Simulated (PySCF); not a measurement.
**BeSi (triplet): basis, grid and Hamiltonian**

Which parts of the numerical set-up matter for BeSi (triplet)? Each run edits the base script.

Method: each script names its method and basis; program: PySCF 2.14.0.

**1. The starting structure**

BeSi (triplet): 2 atoms, charge 0, spin multiplicity 3.

Bond lengths: Be1–Si2 2.386 Å.

**2. Base script**

The input, input.py:

```python
from pyscf import gto, scf, cc

mol = gto.M(
    atom='Be 0 0 0; Si 0 0 2.386',
    basis='def2-svp',
    charge=0,
    spin=2,
    verbose=4,
)
mf = scf.UHF(mol)
mf = mf.density_fit(auxbasis='def2-universal-jkfit')
mf.kernel()
mycc = cc.CCSD(mf)
mycc.kernel()
mf.dip_moment()
print('orbital energies (hartree):', [e[max(0, n-3):n+3].round(4) for e, n in zip(mf.mo_energy, mol.nelec)])
```

Command:

```
$ OMP_NUM_THREADS=1 python input.py
```

The log of this run is left out.

Base result: E(SCF) = -303.320033 Eh, 12 cycles, E(CCSD) − E(SCF) = -0.12272 Eh, ⟨S²⟩ = 2.027, μ = 2.99 D (of the SCF density).

The bond length is a typed value, not an optimised one. The triplet is typed in the script; nothing here shows that it is the ground state.

**3. Cartesian functions on**

Variant 1 changes Cartesian functions: off → on.

Changes to input.py since step 2:

```diff
@@ -7,2 +7,3 @@
     spin=2,
+    cart=True,
     verbose=4,
```

Command:

```
$ OMP_NUM_THREADS=1 python input.py
```

Output:

```text
PySCF version 2.14.0

[INPUT] verbose = 4
[INPUT] num. atoms = 2
[INPUT] num. electrons = 18
[INPUT] charge = 0
[INPUT] spin (= nelec alpha-beta = 2S) = 2
[INPUT] symmetry False subgroup None
[INPUT] Mole.unit = angstrom
[INPUT] Cartesian GTO integrals (6d 10f)
[INPUT] Symbol           X                Y                Z      unit          X                Y                Z       unit  Magmom
[INPUT]  1 Be     0.000000000000   0.000000000000   0.000000000000 AA    0.000000000000   0.000000000000   0.000000000000 Bohr   0.0
[INPUT]  2 Si     0.000000000000   0.000000000000   2.386000000000 AA    0.000000000000   0.000000000000   4.508886533212 Bohr   0.0

nuclear repulsion = 12.4199177751551
number of shells = 13
number of NR pGTOs = 56
number of NR cGTOs = 28
basis = def2-svp
ecp = {}

******** <class 'pyscf.df.df_jk.DFUHF'> ********
method = DFUHF
initial guess = minao
damping factor = 0
level_shift factor = 0
DIIS = <class 'pyscf.scf.diis.CDIIS'>
diis_start_cycle = 1
diis_space = 8
diis_damp = 0
SCF conv_tol = 1e-09
SCF conv_tol_grad = None
SCF max_cycles = 50
direct_scf = False
number electrons alpha = 10  beta = 8
Set gradient conv threshold to 3.16228e-05
******** <class 'pyscf.df.df.DF'> ********
auxbasis = def2-universal-jkfit
init E= -303.22495911721
[... the frontier-level lines of each cycle are left out ...]

cycle= 1 E= -303.312216807204  delta_E= -0.0873  |g|= 0.0871  |ddm|= 1.02
cycle= 2 E= -303.323092057843  delta_E= -0.0109  |g|= 0.0311  |ddm|= 0.205
cycle= 3 E= -303.324624733826  delta_E= -0.00153  |g|= 0.0132  |ddm|= 0.0893
cycle= 4 E= -303.325350931232  delta_E= -0.000726  |g|= 0.00932  |ddm|= 0.0464
cycle= 5 E= -303.325776342801  delta_E= -0.000425  |g|= 0.0101  |ddm|= 0.0235
cycle= 6 E= -303.325297641363  delta_E= 0.000479  |g|= 0.00882  |ddm|= 0.0271
cycle= 7 E= -303.324340520039  delta_E= 0.000957  |g|= 0.00369  |ddm|= 0.107
cycle= 8 E= -303.324332268481  delta_E= 8.25e-06  |g|= 0.001  |ddm|= 0.0375
cycle= 9 E= -303.324332441832  delta_E= -1.73e-07  |g|= 0.000298  |ddm|= 0.00968
cycle= 10 E= -303.324332703506  delta_E= -2.62e-07  |g|= 9.22e-05  |ddm|= 0.00178
cycle= 11 E= -303.32433272532  delta_E= -2.18e-08  |g|= 2.84e-05  |ddm|= 0.000568
cycle= 12 E= -303.324332726108  delta_E= -7.88e-10  |g|= 7.73e-06  |ddm|= 0.000202
Extra cycle  E= -303.324332726246  delta_E= -1.39e-10  |g|= 4.29e-06  |ddm|= 3.1e-05
converged SCF energy = -303.324332726246  <S^2> = 2.0267241  2S+1 = 3.0177635

******** <class 'pyscf.cc.dfuccsd.UCCSD'> ********
CC2 = 0
CCSD nocc = (np.int64(10), np.int64(8)), nmo = (28, 28)
max_cycle = 50
direct = 0
conv_tol = 1e-07
conv_tol_normt = 1e-06
diis_space = 6
diis_start_cycle = 0
diis_start_energy_diff = 1e+09
Init t2, MP2 energy = -0.0967237212946228
Init E_corr(UCCSD) = -0.0967237213248444
cycle = 1  E_corr(UCCSD) = -0.115005669264611  dE = -0.0182819479  norm(t1,t2) = 0.0995001
cycle = 2  E_corr(UCCSD) = -0.122088338049884  dE = -0.00708266879  norm(t1,t2) = 0.0513559
cycle = 3  E_corr(UCCSD) = -0.127995507830015  dE = -0.00590716978  norm(t1,t2) = 0.0330284
cycle = 4  E_corr(UCCSD) = -0.128556838927578  dE = -0.000561331098  norm(t1,t2) = 0.0136143
cycle = 5  E_corr(UCCSD) = -0.128571406538309  dE = -1.45676107e-05  norm(t1,t2) = 0.010227
cycle = 6  E_corr(UCCSD) = -0.128948071017137  dE = -0.000376664479  norm(t1,t2) = 0.00596136
cycle = 7  E_corr(UCCSD) = -0.12894328403089  dE = 4.78698625e-06  norm(t1,t2) = 0.00305644
cycle = 8  E_corr(UCCSD) = -0.129019234721369  dE = -7.59506905e-05  norm(t1,t2) = 0.00185765
cycle = 9  E_corr(UCCSD) = -0.129038977566064  dE = -1.97428447e-05  norm(t1,t2) = 0.000961755
cycle = 10  E_corr(UCCSD) = -0.129052571714052  dE = -1.3594148e-05  norm(t1,t2) = 0.000579896
cycle = 11  E_corr(UCCSD) = -0.129044108254718  dE = 8.46345933e-06  norm(t1,t2) = 0.000344235
cycle = 12  E_corr(UCCSD) = -0.129041737756104  dE = 2.37049861e-06  norm(t1,t2) = 0.00017753
cycle = 13  E_corr(UCCSD) = -0.129040112967473  dE = 1.62478863e-06  norm(t1,t2) = 0.00011567
cycle = 14  E_corr(UCCSD) = -0.129043007879936  dE = -2.89491246e-06  norm(t1,t2) = 6.29912e-05
cycle = 15  E_corr(UCCSD) = -0.129043230993687  dE = -2.23113752e-07  norm(t1,t2) = 3.4522e-05
cycle = 16  E_corr(UCCSD) = -0.12904279031578  dE = 4.40677907e-07  norm(t1,t2) = 1.93973e-05
cycle = 17  E_corr(UCCSD) = -0.12904231025339  dE = 4.8006239e-07  norm(t1,t2) = 7.09186e-06
cycle = 18  E_corr(UCCSD) = -0.129042205937927  dE = 1.04315463e-07  norm(t1,t2) = 3.59002e-06
cycle = 19  E_corr(UCCSD) = -0.129042244762783  dE = -3.88248559e-08  norm(t1,t2) = 1.78088e-06
cycle = 20  E_corr(UCCSD) = -0.129042266979419  dE = -2.22166362e-08  norm(t1,t2) = 9.63478e-07
UCCSD converged
E(UCCSD) = -303.4533749932256  E_corr = -0.1290422669794189
Dipole moment(X, Y, Z, Debye):  0.00000, -0.00000, -2.97534
orbital energies (hartree): [array([-0.3289, -0.2795, -0.2795, -0.0254,  0.0475,  0.0475]), array([-4.2214, -0.4948, -0.3028, -0.0158,  0.0287,  0.0287])]
```

It took 3.4 s on 1 thread of Intel Xeon Platinum 8488C, shared host.

Result: E(SCF) = -303.324333 Eh (-0.1170 eV from the base), 12 cycles, E(CCSD) − E(SCF) = -0.12904 Eh, ⟨S²⟩ = 2.027, μ = 2.98 D (of the SCF density).

**4. 6-311g****

Variant 2 changes basis set: def2-svp → 6-311g**.

Changes to input.py since step 2:

```diff
@@ -4,3 +4,3 @@
     atom='Be 0 0 0; Si 0 0 2.386',
-    basis='def2-svp',
+    basis='6-311g**',
     charge=0,
```

Command:

```
$ OMP_NUM_THREADS=1 python input.py
```

Output:

```text
[... 14 set-up lines left out, the same as in an earlier log ...]
number of shells = 20
number of NR pGTOs = 76
number of NR cGTOs = 44
basis = 6-311g**
[... 19 set-up lines left out, the same as in an earlier log ...]
init E= -303.343629475442
[... the frontier-level lines of each cycle are left out ...]

cycle= 1 E= -303.420727657955  delta_E= -0.0771  |g|= 0.106  |ddm|= 0.807
cycle= 2 E= -303.4345236667  delta_E= -0.0138  |g|= 0.0433  |ddm|= 0.239
cycle= 3 E= -303.436333578247  delta_E= -0.00181  |g|= 0.0171  |ddm|= 0.0815
cycle= 4 E= -303.43743298635  delta_E= -0.0011  |g|= 0.011  |ddm|= 0.0673
cycle= 5 E= -303.438041597629  delta_E= -0.000609  |g|= 0.0118  |ddm|= 0.0259
cycle= 6 E= -303.437526191825  delta_E= 0.000515  |g|= 0.0107  |ddm|= 0.0211
cycle= 7 E= -303.43604549724  delta_E= 0.00148  |g|= 0.00428  |ddm|= 0.115
cycle= 8 E= -303.436025862464  delta_E= 1.96e-05  |g|= 0.00149  |ddm|= 0.0346
cycle= 9 E= -303.436026353729  delta_E= -4.91e-07  |g|= 0.000546  |ddm|= 0.0124
cycle= 10 E= -303.436027296015  delta_E= -9.42e-07  |g|= 0.000214  |ddm|= 0.00275
cycle= 11 E= -303.436027422677  delta_E= -1.27e-07  |g|= 7.05e-05  |ddm|= 0.00108
cycle= 12 E= -303.436027432016  delta_E= -9.34e-09  |g|= 2.5e-05  |ddm|= 0.000309
cycle= 13 E= -303.436027432419  delta_E= -4.03e-10  |g|= 9.19e-06  |ddm|= 0.000148
Extra cycle  E= -303.436027432587  delta_E= -1.68e-10  |g|= 5.05e-06  |ddm|= 2.83e-05
converged SCF energy = -303.436027432587  <S^2> = 2.0308934  2S+1 = 3.0205254

******** <class 'pyscf.cc.dfuccsd.UCCSD'> ********
CC2 = 0
CCSD nocc = (np.int64(10), np.int64(8)), nmo = (44, 44)
max_cycle = 50
direct = 0
conv_tol = 1e-07
conv_tol_normt = 1e-06
diis_space = 6
diis_start_cycle = 0
diis_start_energy_diff = 1e+09
Init t2, MP2 energy = -0.226904452927468
Init E_corr(UCCSD) = -0.226904452963308
cycle = 1  E_corr(UCCSD) = -0.244509509627067  dE = -0.0176050567  norm(t1,t2) = 0.0987425
cycle = 2  E_corr(UCCSD) = -0.251839067218594  dE = -0.00732955759  norm(t1,t2) = 0.0506515
cycle = 3  E_corr(UCCSD) = -0.257090078066857  dE = -0.00525101085  norm(t1,t2) = 0.0343722
cycle = 4  E_corr(UCCSD) = -0.258445119821868  dE = -0.00135504176  norm(t1,t2) = 0.0160411
cycle = 5  E_corr(UCCSD) = -0.258345839061183  dE = 9.92807607e-05  norm(t1,t2) = 0.0115765
cycle = 6  E_corr(UCCSD) = -0.258827127664784  dE = -0.000481288604  norm(t1,t2) = 0.0063117
cycle = 7  E_corr(UCCSD) = -0.25886074664183  dE = -3.3618977e-05  norm(t1,t2) = 0.00331342
cycle = 8  E_corr(UCCSD) = -0.25892942419799  dE = -6.86775562e-05  norm(t1,t2) = 0.00203788
cycle = 9  E_corr(UCCSD) = -0.258929427257108  dE = -3.05911774e-09  norm(t1,t2) = 0.00117142
cycle = 10  E_corr(UCCSD) = -0.258947287595075  dE = -1.7860338e-05  norm(t1,t2) = 0.000594559
cycle = 11  E_corr(UCCSD) = -0.2589450683657  dE = 2.21922937e-06  norm(t1,t2) = 0.000320632
cycle = 12  E_corr(UCCSD) = -0.258944943952074  dE = 1.24413627e-07  norm(t1,t2) = 0.000171732
cycle = 13  E_corr(UCCSD) = -0.258943382083391  dE = 1.56186868e-06  norm(t1,t2) = 0.000101593
cycle = 14  E_corr(UCCSD) = -0.258944188951474  dE = -8.06868083e-07  norm(t1,t2) = 5.67613e-05
cycle = 15  E_corr(UCCSD) = -0.258944461396831  dE = -2.72445357e-07  norm(t1,t2) = 3.64382e-05
cycle = 16  E_corr(UCCSD) = -0.25894419013451  dE = 2.71262321e-07  norm(t1,t2) = 2.09547e-05
cycle = 17  E_corr(UCCSD) = -0.258943472745057  dE = 7.17389452e-07  norm(t1,t2) = 1.29912e-05
cycle = 18  E_corr(UCCSD) = -0.258943088033566  dE = 3.84711491e-07  norm(t1,t2) = 6.41404e-06
cycle = 19  E_corr(UCCSD) = -0.258943067043072  dE = 2.09904942e-08  norm(t1,t2) = 2.66222e-06
cycle = 20  E_corr(UCCSD) = -0.258943072173977  dE = -5.13090492e-09  norm(t1,t2) = 1.36494e-06
cycle = 21  E_corr(UCCSD) = -0.258943102582365  dE = -3.04083877e-08  norm(t1,t2) = 4.93613e-07
UCCSD converged
E(UCCSD) = -303.6949705351694  E_corr = -0.2589431025823646
Dipole moment(X, Y, Z, Debye): -0.00000, -0.00000, -2.92981
orbital energies (hartree): [array([-0.3341, -0.281 , -0.281 , -0.0241,  0.0452,  0.0452]), array([-4.2176, -0.5004, -0.3077, -0.0145,  0.0264,  0.0264])]
```

Run time: 9.8 s. Hardware: 1 thread of Intel Xeon Platinum 8488C, shared host; peak memory 0.16 GiB.

Outcome: E(SCF) = -303.436027 Eh (-3.1564 eV from the base), 13 cycles, E(CCSD) − E(SCF) = -0.25894 Eh, ⟨S²⟩ = 2.031, μ = 2.93 D (of the SCF density).

**5. Aug-cc-pvdz**

Variant 3 changes basis set: def2-svp → aug-cc-pvdz.

Changes to input.py since step 2:

```diff
@@ -4,3 +4,3 @@
     atom='Be 0 0 0; Si 0 0 2.386',
-    basis='def2-svp',
+    basis='aug-cc-pvdz',
     charge=0,
```

Command:

```
$ OMP_NUM_THREADS=1 python input.py
```

Output:

```text
[... 14 set-up lines left out, the same as in an earlier log ...]
number of shells = 16
number of NR pGTOs = 85
number of NR cGTOs = 50
basis = aug-cc-pvdz
[... 19 set-up lines left out, the same as in an earlier log ...]
init E= -303.350429750154
[... the frontier-level lines of each cycle are left out ...]

cycle= 1 E= -303.417886423483  delta_E= -0.0675  |g|= 0.0949  |ddm|= 0.808
cycle= 2 E= -303.435229459932  delta_E= -0.0173  |g|= 0.0375  |ddm|= 0.222
cycle= 3 E= -303.437715150763  delta_E= -0.00249  |g|= 0.0167  |ddm|= 0.0918
cycle= 4 E= -303.438926558225  delta_E= -0.00121  |g|= 0.0106  |ddm|= 0.0632
cycle= 5 E= -303.4395234247  delta_E= -0.000597  |g|= 0.011  |ddm|= 0.0271
cycle= 6 E= -303.439425399202  delta_E= 9.8e-05  |g|= 0.0109  |ddm|= 0.00429
cycle= 7 E= -303.437978918512  delta_E= 0.00145  |g|= 0.00575  |ddm|= 0.101
cycle= 8 E= -303.437868283983  delta_E= 0.000111  |g|= 0.00184  |ddm|= 0.0543
cycle= 9 E= -303.43786423068  delta_E= 4.05e-06  |g|= 0.00052  |ddm|= 0.019
cycle= 10 E= -303.437865144461  delta_E= -9.14e-07  |g|= 0.000163  |ddm|= 0.00232
cycle= 11 E= -303.437865250243  delta_E= -1.06e-07  |g|= 8.25e-05  |ddm|= 0.000615
cycle= 12 E= -303.437865288678  delta_E= -3.84e-08  |g|= 3.41e-05  |ddm|= 0.000505
cycle= 13 E= -303.43786529669  delta_E= -8.01e-09  |g|= 1.57e-05  |ddm|= 0.000205
cycle= 14 E= -303.437865298259  delta_E= -1.57e-09  |g|= 4.36e-06  |ddm|= 0.000126
cycle= 15 E= -303.437865298347  delta_E= -8.84e-11  |g|= 1.31e-06  |ddm|= 2.8e-05
Extra cycle  E= -303.437865298352  delta_E= -4.55e-12  |g|= 7.77e-07  |ddm|= 3.28e-06
converged SCF energy = -303.437865298352  <S^2> = 2.0337231  2S+1 = 3.0223985

******** <class 'pyscf.cc.dfuccsd.UCCSD'> ********
CC2 = 0
CCSD nocc = (np.int64(10), np.int64(8)), nmo = (50, 50)
max_cycle = 50
direct = 0
conv_tol = 1e-07
conv_tol_normt = 1e-06
diis_space = 6
diis_start_cycle = 0
diis_start_energy_diff = 1e+09
Init t2, MP2 energy = -0.10041408039327
Init E_corr(UCCSD) = -0.100414080394345
cycle = 1  E_corr(UCCSD) = -0.11895984382135  dE = -0.0185457634  norm(t1,t2) = 0.0977239
cycle = 2  E_corr(UCCSD) = -0.125684288463277  dE = -0.00672444464  norm(t1,t2) = 0.0491322
cycle = 3  E_corr(UCCSD) = -0.130961026386692  dE = -0.00527673792  norm(t1,t2) = 0.0323634
cycle = 4  E_corr(UCCSD) = -0.132004144864385  dE = -0.00104311848  norm(t1,t2) = 0.0143362
cycle = 5  E_corr(UCCSD) = -0.131936822315864  dE = 6.73225485e-05  norm(t1,t2) = 0.0104079
cycle = 6  E_corr(UCCSD) = -0.132338070569195  dE = -0.000401248253  norm(t1,t2) = 0.00594346
cycle = 7  E_corr(UCCSD) = -0.132303154933582  dE = 3.49156356e-05  norm(t1,t2) = 0.00301319
cycle = 8  E_corr(UCCSD) = -0.132405560338668  dE = -0.000102405405  norm(t1,t2) = 0.00180291
cycle = 9  E_corr(UCCSD) = -0.132404333909465  dE = 1.2264292e-06  norm(t1,t2) = 0.000946712
cycle = 10  E_corr(UCCSD) = -0.132415475296808  dE = -1.11413873e-05  norm(t1,t2) = 0.000528212
cycle = 11  E_corr(UCCSD) = -0.132410290838137  dE = 5.18445867e-06  norm(t1,t2) = 0.000285639
cycle = 12  E_corr(UCCSD) = -0.132410710817916  dE = -4.19979778e-07  norm(t1,t2) = 0.000154102
cycle = 13  E_corr(UCCSD) = -0.132411666945048  dE = -9.56127132e-07  norm(t1,t2) = 8.88809e-05
cycle = 14  E_corr(UCCSD) = -0.132413010497926  dE = -1.34355288e-06  norm(t1,t2) = 5.23898e-05
cycle = 15  E_corr(UCCSD) = -0.132413253310069  dE = -2.42812143e-07  norm(t1,t2) = 3.44832e-05
cycle = 16  E_corr(UCCSD) = -0.132412540277393  dE = 7.13032676e-07  norm(t1,t2) = 2.14228e-05
cycle = 17  E_corr(UCCSD) = -0.132411840352536  dE = 6.99924857e-07  norm(t1,t2) = 1.32769e-05
cycle = 18  E_corr(UCCSD) = -0.132411558495131  dE = 2.81857405e-07  norm(t1,t2) = 7.34893e-06
cycle = 19  E_corr(UCCSD) = -0.132411551168446  dE = 7.32668559e-09  norm(t1,t2) = 3.58648e-06
cycle = 20  E_corr(UCCSD) = -0.132411606827887  dE = -5.56594412e-08  norm(t1,t2) = 1.7837e-06
cycle = 21  E_corr(UCCSD) = -0.132411638413379  dE = -3.1585492e-08  norm(t1,t2) = 7.86283e-07
UCCSD converged
E(UCCSD) = -303.5702769367652  E_corr = -0.1324116384133789
Dipole moment(X, Y, Z, Debye): -0.00000,  0.00000, -2.78465
orbital energies (hartree): [array([-0.3332, -0.2817, -0.2817, -0.0281,  0.0175,  0.0175]), array([-4.2219, -0.4983, -0.3097, -0.021 ,  0.0108,  0.0108])]
```

Wall time 20 s (1 thread of Intel Xeon Platinum 8488C, shared host); peak memory 0.18 GiB.

Result: E(SCF) = -303.437865 Eh (-3.2064 eV from the base), 15 cycles, E(CCSD) − E(SCF) = -0.13241 Eh, ⟨S²⟩ = 2.034, μ = 2.78 D (of the SCF density).

[end of part 1 of 2]
